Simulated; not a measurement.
# Ga2AsP: one candidate structure, part 2 of 2

Aim: relax Ga2AsP from this start, layered alpha-NaFeO2 type (R-3m, No. 166), and see where it ends.

DFT PBE, scalar-relativistic, plane waves, PAW. Earlier steps stand in the parts before.

## 4. Full relaxation


Contents of input.yaml:

```yaml
crystal:
  lattice:
    - [1.8219325973, 1.0518932755, 6.3833534099]
    - [-1.8219325973, 1.0518932755, 6.3833534099]
    - [0.0, -2.103786551, 6.3833534099]
  atoms:
    - { symbol: Ga, position: [0.2570769571, 0.2570769571, 0.2570769571] }
    - { symbol: Ga, position: [0.7429230429, 0.7429230429, 0.7429230429] }
    - { symbol: P, position: [0.0, 0.0, 0.0] }
    - { symbol: As, position: [0.5, 0.5, 0.5] }
basis:
  ecutwfc: 420
kpoints:
  mp_grid: { grid: [12, 12, 12] }
hamiltonian:
  xc: pbe
scf:
  occupations: { method: gaussian, width: 0.1 }
output:
  forces: true
  stress: true
  eigenvalues: true
relax:
  adjacent_minimum: "off"
  f_tol: 0.01
  max_steps: 80
  cell: { stress_tol: 0.05 }
```

On the command line:

```bash
> dft run input.yaml --threads 1 --pin off --max-ram 2560MiB --backend cpu --events-out ev --progress --plain --runs-dir out
```

The program printed:

```text
Warning: RAYON_NUM_THREADS=1 ignored (pool sized by the plan → 1); use --threads N
basis.fft_grid_basis auto: the FFT boxes are laid along the combinations [[1, 0, -1], [0, 1, -1], [0, 0, 1]] of the cell's own vectors, 3.644, 3.644 and 6.721 Å long. The dense box has 25×25×45 points. Along the cell's own vectors, as sized, it would have 45×45×45, 3.24 times as many. Of the 12 symmetry operations that the crystal satisfies within crystal.symmetry.tolerance (time reversal apart; of a slab, those that keep its plane) the dense box along the cell's own vectors carries 12, and the one as laid loses 8 of those. basis.fft_grid_basis: typed keeps the cell's own vectors: state it where this run's energies or levels are differenced outside the engine with another run's, or held beside a run that keeps those vectors.
Engine: dft, x86_64-unknown-linux-gnu
Pseudopotentials: kind: paw
Pseudopotential: Ga, paw, valence charge 13, recommended cutoff 420 eV (normal), Ga.paw
Pseudopotential: P, paw, valence charge 5, recommended cutoff 420 eV (normal), P.paw
Pseudopotential: As, paw, valence charge 15, recommended cutoff 420 eV (normal), As.paw
Functional definition: PBE
  parameter kappa = 0.804
  parameter beta = 0.06672455060314922
  exchange = pbe_x(kappa = kappa, mu = beta*pi^2/3)
  correlation = pbe_c(beta = beta)
Crystal: 4 atoms, lattice volume = 73.401 Å³
Basis set: ecut = 420 eV, 1425 PW (Γ), FFT grids on a1−a3, a2−a3, a3, exchange–correlation on 50×50×90 points (8 copies of the dense FFT grid, shifted against one another)
Bands: 28, of which v1, the nominal top of the filled ones, is band 23 counted from 1 (22 counted from 0)
Symmetry: 12 space group operations
Space group: R-3m (ITA 166), of the structure as read, at distance tolerance 4.2e-5 Å
k-points: 189 of 1728
Non-local potential: Ga, projectors of the file, l = 0: 2, l = 1: 2, l = 2: 3, l = 3: 1
Non-local potential: P, projectors of the file, l = 0: 2, l = 1: 2, l = 2: 2
Non-local potential: As, projectors of the file, l = 0: 2, l = 1: 2, l = 2: 3, l = 3: 1
PAW form: soft (Blöchl's): semilocal exchange-correlation on the pseudo side does not see the compensation charge
PAW one-centre angular grid: Ga, 590 points (default); XC on 64 Gauss nodes
PAW one-centre angular grid: P, 110 points (default); XC on 64 Gauss nodes
PAW one-centre angular grid: As, 590 points (default); XC on 64 Gauss nodes
Initial density: superposition of atomic densities (neutral atoms: chi_scale 0, normalization atom), corrected by the library's trained network
Initial wavefunctions: pseudopotential atomic-orbital guess
Functional: x = pbe(κ = 0.804, μ = 0.2195149727645171), c = pbe(β = 0.06672455060314922)
SCF iter   1: F=—  HF=-13177.964868 eV  |F-HF|=—  |Δ(HF+E_count)|=         —  Δρ=2.32e-3  dr2=1.35e-2  ethr=1.77e-3  ⟨swp⟩=6.0  Hψ=22885  notcnv=0
preconditioner: auto → Kerker (q_TF=auto, 2.524 Å⁻¹)  [metal: Δε(μ)=0.008 eV  Ē_g=13.929 eV  σ=0.100 eV  W_gap=0.05  n_scr=22 (ndim 8)  ℏωp=26.0 eV  f_vac=0.000  D(μ)=1.80/eV (n_scr^D=16)]
SCF iter   2: F=—  HF=-13177.962048 eV  |F-HF|=—  |Δ(HF+E_count)|=   2.82e-3  Δρ=1.66e-3  dr2=4.70e-3  ethr=2.93e-5  ⟨swp⟩=2.0  Hψ=8381  notcnv=0  defer=1
SCF iter   3: F=—  HF=-13177.961779 eV  |F-HF|=—  |Δ(HF+E_count)|=   2.69e-4  Δρ=9.35e-4  dr2=8.39e-4  ethr=1.02e-5  ⟨swp⟩=2.0  Hψ=8252  notcnv=0  defer=1
SCF iter   4: F=—  HF=-13177.961215 eV  |F-HF|=—  |Δ(HF+E_count)|=   5.64e-4  Δρ=4.12e-4  dr2=1.04e-4  ethr=1.82e-6  ⟨swp⟩=2.0  Hψ=8569  notcnv=0  defer=1
SCF iter   5: F=—  HF=-13177.961198 eV  |F-HF|=—  |Δ(HF+E_count)|=   1.71e-5  Δρ=1.21e-4  dr2=2.73e-5  ethr=2.25e-7  ⟨swp⟩=2.2  Hψ=7953  notcnv=0  defer=1
SCF iter   6: F=—  HF=-13177.961192 eV  |F-HF|=—  |Δ(HF+E_count)|=   5.65e-6  Δρ=4.46e-5  dr2=1.88e-6  ethr=5.94e-8  ⟨swp⟩=3.0  Hψ=8651  notcnv=0  defer=1
SCF iter   7: F=—  HF=-13177.961193 eV  |F-HF|=—  |Δ(HF+E_count)|=   9.36e-8  Δρ=1.31e-5  dr2=1.55e-7  ethr=4.09e-9  ⟨swp⟩=3.0  Hψ=9848  notcnv=0  defer=1
SCF iter   8: F=-13177.961193 eV  HF=-13177.961193 eV  |F-HF|=4.76e-8  |Δ(HF+E_count)|=   2.13e-8  Δρ=7.24e-6  dr2=3.73e-8  ethr=2.17e-10  ⟨swp⟩=7.9  Hψ=25261  notcnv=0
SCF 1 converged in 8 iterations: F = -13177.961193 eV  dr2 = 3.73e-8
relax step   1: F+E_penalty+E_count = -13177.96119252 eV  Δ(F+E_penalty+E_count) = +0.000e0 eV  max|allowed force component| = 2.008e-2 eV/Å  Δτ_max = 0.0000 Å  P = +0.102 GPa  Ω = 73.401 Å³  (8 SCF iters, dr2 threshold 1.00e-7 eV, accepted)
Crystal: 4 atoms, lattice volume = 73.654 Å³
Basis set: ecut = 420 eV, 1443 PW (Γ), FFT grids on a1−a3, a2−a3, a3, exchange–correlation on 50×50×90 points (8 copies of the dense FFT grid, shifted against one another)
Initial density: handed on by an earlier stage of this run
Initial wavefunctions: those handed on with the density
iter 1 solved again at ethr=7.60e-6 eV; its pass at ethr=3.10e-3 eV (dr2=3.49e-3 eV) is discarded
SCF iter   1: F=—  HF=-13177.970061 eV  |F-HF|=—  |Δ(HF+E_count)|=         —  Δρ=1.66e-3  dr2=3.42e-3  ethr=7.60e-6  ⟨swp⟩=1.7  Hψ=32656  notcnv=0
preconditioner: auto → Kerker (q_TF=auto, 2.522 Å⁻¹)  [metal: Δε(μ)=0.008 eV  Ē_g=13.913 eV  σ=0.100 eV  W_gap=0.05  n_scr=22 (ndim 8)  ℏωp=26.0 eV  f_vac=0.000  D(μ)=2.08/eV (n_scr^D=16)]
SCF iter   2: F=—  HF=-13177.969833 eV  |F-HF|=—  |Δ(HF+E_count)|=   2.28e-4  Δρ=9.75e-4  dr2=1.20e-3  ethr=7.43e-6  ⟨swp⟩=1.0  Hψ=5292  notcnv=0
SCF iter   3: F=—  HF=-13177.969747 eV  |F-HF|=—  |Δ(HF+E_count)|=   8.61e-5  Δρ=1.91e-4  dr2=5.61e-5  ethr=2.61e-6  ⟨swp⟩=2.0  Hψ=5901  notcnv=0
SCF iter   4: F=—  HF=-13177.969743 eV  |F-HF|=—  |Δ(HF+E_count)|=   3.84e-6  Δρ=9.79e-5  dr2=1.14e-5  ethr=1.22e-7  ⟨swp⟩=2.0  Hψ=9565  notcnv=0
SCF iter   5: F=—  HF=-13177.969740 eV  |F-HF|=—  |Δ(HF+E_count)|=   2.77e-6  Δρ=4.05e-5  dr2=1.75e-6  ethr=2.48e-8  ⟨swp⟩=2.0  Hψ=8677  notcnv=0
SCF iter   6: F=—  HF=-13177.969740 eV  |F-HF|=—  |Δ(HF+E_count)|=   3.38e-7  Δρ=2.24e-5  dr2=5.15e-7  ethr=8.70e-10  ⟨swp⟩=7.1  Hψ=27776  notcnv=0
SCF iter   7: F=-13177.969740 eV  HF=-13177.969740 eV  |F-HF|=4.47e-10  |Δ(HF+E_count)|=   5.63e-8  Δρ=7.11e-6  dr2=4.62e-8  ethr=8.70e-10  ⟨swp⟩=5.6  Hψ=21715  notcnv=0
SCF 2 converged in 7 iterations: F = -13177.969740 eV  dr2 = 4.62e-8
relax step   2: F+E_penalty+E_count = -13177.96973988 eV  Δ(F+E_penalty+E_count) = -8.547e-3 eV  max|allowed force component| = 1.092e-1 eV/Å  Δτ_max = 0.0049 Å  P = -0.117 GPa  Ω = 73.654 Å³  energy of the carried Pulay correction = -6.815e-5 eV  (7 SCF iters, dr2 threshold 4.00e-7 eV, accepted)
Crystal: 4 atoms, lattice volume = 73.436 Å³
Basis set: ecut = 420 eV, 1431 PW (Γ), FFT grids on a1−a3, a2−a3, a3, exchange–correlation on 50×50×90 points (8 copies of the dense FFT grid, shifted against one another)
iter 1 solved again at ethr=1.10e-6 eV; its pass at ethr=3.10e-3 eV (dr2=5.07e-4 eV) is discarded
SCF iter   1: F=—  HF=-13177.971807 eV  |F-HF|=—  |Δ(HF+E_count)|=         —  Δρ=1.22e-3  dr2=4.95e-4  ethr=1.10e-6  ⟨swp⟩=2.3  Hψ=27162  notcnv=0
preconditioner: auto → Kerker (q_TF=auto, 2.524 Å⁻¹)  [metal: Δε(μ)=0.012 eV  Ē_g=13.929 eV  σ=0.100 eV  W_gap=0.07  n_scr=22 (ndim 8)  ℏωp=26.0 eV  f_vac=0.000  D(μ)=2.03/eV (n_scr^D=16)]
SCF iter   2: F=—  HF=-13177.971738 eV  |F-HF|=—  |Δ(HF+E_count)|=   6.83e-5  Δρ=6.33e-4  dr2=1.29e-4  ethr=1.08e-6  ⟨swp⟩=1.0  Hψ=5292  notcnv=0
SCF iter   3: F=—  HF=-13177.971735 eV  |F-HF|=—  |Δ(HF+E_count)|=   2.98e-6  Δρ=6.70e-5  dr2=3.06e-6  ethr=2.81e-7  ⟨swp⟩=2.0  Hψ=8593  notcnv=0
SCF iter   4: F=—  HF=-13177.971735 eV  |F-HF|=—  |Δ(HF+E_count)|=   6.34e-8  Δρ=3.71e-5  dr2=1.13e-6  ethr=8.70e-10  ⟨swp⟩=8.3  Hψ=29582  notcnv=0
SCF iter   5: F=-13177.971735 eV  HF=-13177.971735 eV  |F-HF|=8.56e-9  |Δ(HF+E_count)|=   2.11e-8  Δρ=1.33e-5  dr2=1.36e-7  ethr=8.70e-10  ⟨swp⟩=3.6  Hψ=23723  notcnv=0
SCF 3 converged in 5 iterations: F = -13177.971735 eV  dr2 = 1.36e-7
relax step   3: F+E_penalty+E_count = -13177.97173527 eV  Δ(F+E_penalty+E_count) = -1.995e-3 eV  max|allowed force component| = 1.030e-2 eV/Å  Δτ_max = 0.0122 Å  P = +0.046 GPa  Ω = 73.436 Å³  energy of the carried Pulay correction = -9.408e-6 eV  (5 SCF iters, dr2 threshold 4.00e-7 eV, accepted)
Crystal: 4 atoms, lattice volume = 73.477 Å³
iter 1 solved again at ethr=4.54e-8 eV; its pass at ethr=3.10e-3 eV (dr2=2.09e-5 eV) is discarded
SCF iter   1: F=—  HF=-13177.971745 eV  |F-HF|=—  |Δ(HF+E_count)|=         —  Δρ=1.52e-4  dr2=2.12e-5  ethr=4.54e-8  ⟨swp⟩=2.0  Hψ=26184  notcnv=0
preconditioner: auto → Kerker (q_TF=auto, 2.523 Å⁻¹)  [metal: Δε(μ)=0.011 eV  Ē_g=13.928 eV  σ=0.100 eV  W_gap=0.06  n_scr=22 (ndim 8)  ℏωp=26.0 eV  f_vac=0.000  D(μ)=2.03/eV (n_scr^D=16)]
SCF iter   2: F=—  HF=-13177.971747 eV  |F-HF|=—  |Δ(HF+E_count)|=   2.83e-6  Δρ=7.81e-5  dr2=5.70e-6  ethr=4.54e-8  ⟨swp⟩=1.0  Hψ=5293  notcnv=0
SCF iter   3: F=—  HF=-13177.971744 eV  |F-HF|=—  |Δ(HF+E_count)|=   3.47e-6  Δρ=1.10e-5  dr2=6.17e-8  ethr=1.24e-8  ⟨swp⟩=2.6  Hψ=8878  notcnv=0
SCF iter   4: F=—  HF=-13177.971744 eV  |F-HF|=—  |Δ(HF+E_count)|=   4.88e-9  Δρ=5.03e-6  dr2=1.61e-8  ethr=1.67e-11  ⟨swp⟩=6.6  Hψ=27052  notcnv=0
SCF iter   5: F=-13177.971744 eV  HF=-13177.971744 eV  |F-HF|=3.28e-9  |Δ(HF+E_count)|=   2.28e-9  Δρ=2.08e-6  dr2=4.92e-9  ethr=1.67e-11  ⟨swp⟩=4.9  Hψ=21005  notcnv=0
SCF 4 converged in 5 iterations: F = -13177.971744 eV  dr2 = 4.92e-9
relax step   4: F+E_penalty+E_count = -13177.97174394 eV  Δ(F+E_penalty+E_count) = -8.671e-6 eV  max|allowed force component| = 7.755e-4 eV/Å  Δτ_max = 0.0013 Å  P = -0.004 GPa  Ω = 73.477 Å³  energy of the carried Pulay correction = -2.051e-5 eV  (5 SCF iters, dr2 threshold 7.66e-9 eV, accepted)
Initial wavefunctions: pseudopotential atomic-orbital guess (no wavefunctions were taken with the density)
iter 1 solved again at ethr=3.97e-7 eV; its pass at ethr=3.10e-3 eV (dr2=1.83e-4 eV) is discarded
SCF iter   1: F=—  HF=-13177.971146 eV  |F-HF|=—  |Δ(HF+E_count)|=         —  Δρ=3.29e-4  dr2=1.71e-6  ethr=3.97e-7  ⟨swp⟩=3.2  Hψ=33779  notcnv=0
SCF iter   2: F=—  HF=-13177.971622 eV  |F-HF|=—  |Δ(HF+E_count)|=   4.76e-4  Δρ=1.67e-4  dr2=4.38e-7  ethr=3.71e-9  ⟨swp⟩=2.2  Hψ=9367  notcnv=0
SCF iter   3: F=—  HF=-13177.971785 eV  |F-HF|=—  |Δ(HF+E_count)|=   1.63e-4  Δρ=3.07e-6  dr2=4.42e-9  ethr=9.52e-10  ⟨swp⟩=2.0  Hψ=6809  notcnv=0
SCF iter   4: F=—  HF=-13177.971785 eV  |F-HF|=—  |Δ(HF+E_count)|=   6.29e-9  Δρ=8.19e-7  dr2=4.38e-10  ethr=9.60e-12  ⟨swp⟩=2.0  Hψ=9719  notcnv=0
SCF iter   5: F=—  HF=-13177.971785 eV  |F-HF|=—  |Δ(HF+E_count)|=  8.33e-10  Δρ=3.96e-7  dr2=1.71e-10  ethr=1.00e-12  ⟨swp⟩=3.0  Hψ=10632  notcnv=0
SCF iter   6: F=-13177.971785 eV  HF=-13177.971785 eV  |F-HF|=1.09e-11  |Δ(HF+E_count)|=  3.64e-11  Δρ=1.75e-7  dr2=3.90e-11  ethr=1.00e-12  ⟨swp⟩=4.7  Hψ=27731  notcnv=0
SCF 5 converged in 6 iterations: F = -13177.971785 eV  dr2 = 3.90e-11
relax step   5: F+E_penalty+E_count = -13177.97178504 eV  Δ(F+E_penalty+E_count) = -4.110e-5 eV  max|allowed force component| = 7.831e-4 eV/Å  Δτ_max = 0.0000 Å  P = -0.004 GPa  Ω = 73.477 Å³  stress off target by 1.33e-2 GPa  SCF on the basis re-selected at this cell (its energy is not comparable with the rows above)  (6 SCF iters)
basis re-selected at this cell: Δ(F+E_penalty+E_count) = -4.110e-5 eV, ΔP = +0.000 GPa vs the last step (what re-selecting the basis moved, of the pressure what is left beyond the Pulay correction that the steps carried, after the strain that the cell walked since its last selection, with what the two solves' SCF thresholds leave and, on support functions, any second-order correction that the steps lacked; it is no measure of the basis error at this ecutwfc). This SCF's stress stands 1.33e-2 GPa from its target on what of the cell is left free (relax.cell.stress_tol is 5.00e-2 GPa) and its largest allowed force component is 7.83e-4 eV/Å (relax.f_tol is 1.00e-2 eV/Å): within both
SCF converged after 6 iterations
Free energy (F): -13177.971785 eV
Harris-Foulkes:  -13177.971785 eV  (|F-HF|=1.09e-11)
Internal energy: -13177.961636 eV  (E = F + TS)
E sigma→0 (E₀):  -13177.966711 eV
Entropy (-TS):   -0.010149 eV (-2.537 meV/atom)
Fermi energy:    9.770935 eV
--- Per-component energies (eV) ---
  E_band       = -281.963890
  E_kinetic    = 402.681471
  E_local      = -5564.652874  (includes V_loc(G=0)·N_el)
  E_nonlocal   = 212.119441
  E_hartree    = 2760.004153
  E_xc         = -278.418971
  E_vxc        = -255.378793  (∫ρ·V_xc dr)
  E_paw        = -6381.374744  (= ΣΔE_a)
  E_vpaw       = -596.741235  (= ΣTr[D̂ρ^β])
  E_aug_tail   = -0.000206  (compensation charges beyond the density's cutoff)
  E_ewald      = -4328.319907
  E_smearing   = -0.010149  (= −TS)
  E_closure    = 0.000000  (closes the sum)
  Σ components = -13177.971785   (vs F -13177.971785, Δ=0.00e0)
--- Forces (eV/Å), atoms counted from 1 ---
  atom   1  Ga     0.00000000     0.00000000    -0.00078311
  atom   2  Ga    -0.00000000    -0.00000000     0.00078311
  atom   3  P      0.00000000     0.00000000     0.00000000
  atom   4  As    -0.00000000     0.00000000    -0.00000000
  max |Σ_I F_I| component: 2.31e-18 eV/Å
--- Stress (GPa, compression-positive) ---
        0.000894      -0.000000      -0.000000
       -0.000000       0.000894      -0.000000
       -0.000000      -0.000000      -0.013286
  P = ⅓ Tr σ = -0.0038 GPa (-0.038 kbar)
--- Band table (eV; the first three rows and the last of 189) ---
  k-point 0: bands = ["-25.6544", "-25.6544", "-25.6313", "-25.6313", "-25.6207", "-4.9817", "-4.9817", "-4.9474", "-4.9474", "-4.9365", "-4.9290", "-4.9283", "-4.9283", "-4.8896", "-4.8896", "-3.3882", "-1.0486", "1.9378", "9.4526", "9.5837", "9.5837", "10.3166", "10.4841", "10.4841", "12.8878", "12.9374", "12.9374", "14.7416"]
  k-point 1: bands = ["-25.6544", "-25.6542", "-25.6314", "-25.6313", "-25.6206", "-4.9904", "-4.9791", "-4.9510", "-4.9468", "-4.9344", "-4.9286", "-4.9267", "-4.9263", "-4.8933", "-4.8894", "-3.2960", "-0.9747", "2.0468", "8.5959", "9.3116", "9.4042", "9.4535", "10.2642", "11.4353", "12.2651", "13.3148", "13.6570", "15.7762"]
  k-point 2: bands = ["-25.6545", "-25.6536", "-25.6317", "-25.6314", "-25.6203", "-5.0135", "-4.9724", "-4.9627", "-4.9461", "-4.9342", "-4.9246", "-4.9213", "-4.9195", "-4.9008", "-4.8886", "-3.0194", "-0.7665", "2.3663", "7.2164", "7.8068", "8.9888", "9.3000", "9.8183", "11.3957", "12.4885", "14.1461", "14.5277", "14.9070"]
  k-point 188: bands = ["-25.6544", "-25.6544", "-25.6313", "-25.6313", "-25.6207", "-4.9707", "-4.9707", "-4.9575", "-4.9575", "-4.9366", "-4.9260", "-4.9204", "-4.9204", "-4.8984", "-4.8984", "-2.5852", "-2.5607", "4.8482", "5.1510", "9.5462", "9.5462", "10.3418", "10.3418", "12.6103", "13.0833", "14.1290", "14.1290", "15.1957"]
--- Relaxed structure (4 steps of the walk, 4 accepted, 1 SCFs on fresh bases) ---
  F+E_penalty+E_count = -13177.97178504 eV   max|allowed force component| = 7.831e-4 eV/Å   (the final SCF, on the basis selected at the relaxed cell)
  cell:  # Å, volume = 73.4772 Å³
    - [1.842870183529253, 1.06398159654215, 6.245579087292392]
    - [-1.842870183529253, 1.06398159654215, 6.245579087292392]
    - [3.203437379078397e-33, -2.1279631930842986, 6.245579087292392]
  atoms:
    - { symbol: Ga, position: [0.25662842639044314, 0.25662842639044314, 0.25662842639044314] }
    - { symbol: Ga, position: [0.743371573609557, 0.743371573609557, 0.7433715736095569] }
    - { symbol: P, position: [-5.66161233688454e-20, -5.661612336884442e-20, -5.661612336884484e-20] }
    - { symbol: As, position: [0.5, 0.5, 0.5] }
```

Run time: 1.8 min. Hardware: 1 thread of Intel Xeon Platinum 8259CL at 2.50GHz (Skylake/Cascade Lake), shared host; peak memory 0.66 GiB.

Step by step:

```
step  energy from step 1 (eV/cell)  largest force component (eV/Å)  pressure (GPa)  volume (Å³)
   1                        0.0000                          0.0201            0.10        73.40
   2                       -0.0085                          0.1092           -0.12        73.65
   3                       -0.0105                          0.0103            0.05        73.44
   4                       -0.0106                          0.0008            0.00        73.48
   5                       -0.0106                          0.0008            0.00        73.48
```

Step 1 is the start. Step 5 repeats the geometry before it on a plane-wave basis chosen anew for that cell, so its energy need not be comparable with the rows above.

Lengths and angles in the start's conventional setting:

|  | before | after | change |
| --- | --- | --- | --- |
| a (Å) | 3.644 | 3.686 | +1.1 % |
| b (Å) | 3.644 | 3.686 | +1.1 % |
| c (Å) | 19.150 | 18.737 | -2.2 % |
| volume (Å³/atom) | 18.35 | 18.37 | +0.1 % |
| shortest distance (Å) | 2.561 | 2.568 | +0.3 % |
| space group (0.01 Å) | R-3m | R-3m | same |

Forces and stress were held to the start's 12 operations: a distortion of lower symmetry was not tested.

## 5. Results

The summary covers parts 1 to 2. Changes of volume or cell count from the first structure of part 1.

Formation energies count from the elements, computed with the same settings in runs not shown here.

| quantity | value |
| --- | --- |
| cell (conventional) | a = 3.686 Å, b = 3.686 Å, c = 18.737 Å, α = 90.00°, β = 90.00°, γ = 120.00° |
| space group | R-3m (No. 166) |
| volume | 18.37 Å³/atom |
| gap on the mesh | none (metal) |
| formation energy from the elements | -0.029 eV/atom |

In words: The space group stayed R-3m, and from the first guess the volume went from 21.28 to 18.37 Å³/atom. With -0.03 eV/atom it lies under the elements, which doesn't yet make it stable against other compounds of them.
